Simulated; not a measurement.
# ZrTi8Cl4O16: the cost of one run

Program: an electronic-structure code. Level of theory: DFT PBE+D3(BJ), plane waves, PAW, scalar-relativistic, no spin polarisation. These are calculated values, not measurements.

### 1 The structure to begin with

The cell holds 29 atoms (Cl4O16Ti8Zr): a = 6.505 Å, b = 5.918 Å, c = 18.232 Å, α = 90.00°, β = 90.00°, γ = 90.00°.

Coordinates:

```xyz
29
Lattice="6.5052 0.0000 0.0000 0.0000 5.9184 0.0000 0.0000 0.0000 18.2322" Properties=species:S:1:pos:R:3 pbc="T T T"
Ti    3.2526    0.0000    1.0000
Ti    0.0000    1.4796    1.0000
O     3.2526    1.4796    2.2729
O     5.2322    0.0000    1.0000
O     1.2729    0.0000    1.0000
O     0.0000    1.4796    2.9797
Ti    0.0000    0.0000    4.2526
Ti    3.2526    1.4796    4.2526
O     6.5052    1.4796    5.5255
O     1.9797    0.0000    4.2526
O     4.5255    0.0000    4.2526
O     3.2526    1.4796    6.2322
Ti    3.2526    2.9592    1.0000
Ti    0.0000    4.4388    1.0000
O     3.2526    4.4388    2.2729
O     5.2322    2.9592    1.0000
O     1.2729    2.9592    1.0000
O     0.0000    4.4388    2.9797
Ti    0.0000    2.9592    4.2526
Ti    3.2526    4.4388    4.2526
O     6.5052    4.4388    5.5255
O     1.9797    2.9592    4.2526
O     4.5255    2.9592    4.2526
O     3.2526    4.4388    6.2322
Zr   -0.0538    1.4031    9.0722
Cl    1.5232   -0.1269    8.2963
Cl    0.4825    3.5319    8.2963
Cl   -2.1654    0.8027    8.2963
Cl   -0.0538    1.4031   11.4022
```

### 2 Relaxing end A

input.yaml reads:

```yaml
crystal:
  lattice:
    - [6.505152, 0.0, 0.0]
    - [0.0, 5.918427, 0.0]
    - [0.0, 0.0, 18.232233]
  atoms:
    - { symbol: Ti, position: [0.5, 0.0, 0.0548479] }
    - { symbol: Ti, position: [0.0, 0.25, 0.0548479] }
    - { symbol: O, position: [0.5, 0.25, 0.1246649] }
    - { symbol: O, position: [0.8043213, 0.0, 0.0548479] }
    - { symbol: O, position: [0.1956787, 0.0, 0.0548479] }
    - { symbol: O, position: [0.0, 0.25, 0.163428] }
    - { symbol: Ti, position: [0.0, 0.0, 0.2332449] }
    - { symbol: Ti, position: [0.5, 0.25, 0.2332449] }
    - { symbol: O, position: [1.0, 0.25, 0.3030619] }
    - { symbol: O, position: [0.3043213, 0.0, 0.2332449] }
    - { symbol: O, position: [0.6956787, 0.0, 0.2332449] }
    - { symbol: O, position: [0.5, 0.25, 0.341825] }
    - { symbol: Ti, position: [0.5, 0.5, 0.0548479] }
    - { symbol: Ti, position: [0.0, 0.75, 0.0548479] }
    - { symbol: O, position: [0.5, 0.75, 0.1246649] }
    - { symbol: O, position: [0.8043213, 0.5, 0.0548479] }
    - { symbol: O, position: [0.1956787, 0.5, 0.0548479] }
    - { symbol: O, position: [0.0, 0.75, 0.163428] }
    - { symbol: Ti, position: [0.0, 0.5, 0.2332449] }
    - { symbol: Ti, position: [0.5, 0.75, 0.2332449] }
    - { symbol: O, position: [1.0, 0.75, 0.3030619] }
    - { symbol: O, position: [0.3043213, 0.5, 0.2332449] }
    - { symbol: O, position: [0.6956787, 0.5, 0.2332449] }
    - { symbol: O, position: [0.5, 0.75, 0.341825] }
    - { symbol: Zr, position: [-0.0082698, 0.2370755, 0.4975931] }
    - { symbol: Cl, position: [0.2341466, -0.0214368, 0.4550371] }
    - { symbol: Cl, position: [0.0741712, 0.5967585, 0.4550371] }
    - { symbol: Cl, position: [-0.33287, 0.1356305, 0.4550371] }
    - { symbol: Cl, position: [-0.0082698, 0.2370755, 0.6253887] }
basis:
  ecutwfc: 420.0
kpoints:
  mp_grid: { grid: [2, 2, 1] }
hamiltonian:
  xc: pbe
  dispersion: d3bj
  pseudopotentials: { kind: paw, paw: { folder: soft_1 } }
scf:
  occupations: { method: gaussian, width: 0.05 }
  lower_state_search: "off"
relax:
  f_tol: 0.03
  max_steps: 60
  adjacent_minimum: "off"
  constraints: [{ sites: [0, 1, 2, 3, 4, 12, 13, 14, 15, 16] }]
```

The run is started by

```console
$ dft run input.yaml --threads 4 --pin off --max-ram 10240MiB --backend cpu --events-out ev --progress --plain --runs-dir out
```

**Question.** How long does this run take on 4 threads of Arm Neoverse V1, shared host, and how much memory does it need?

About 4.3 min, with a peak of 2.1 GiB.
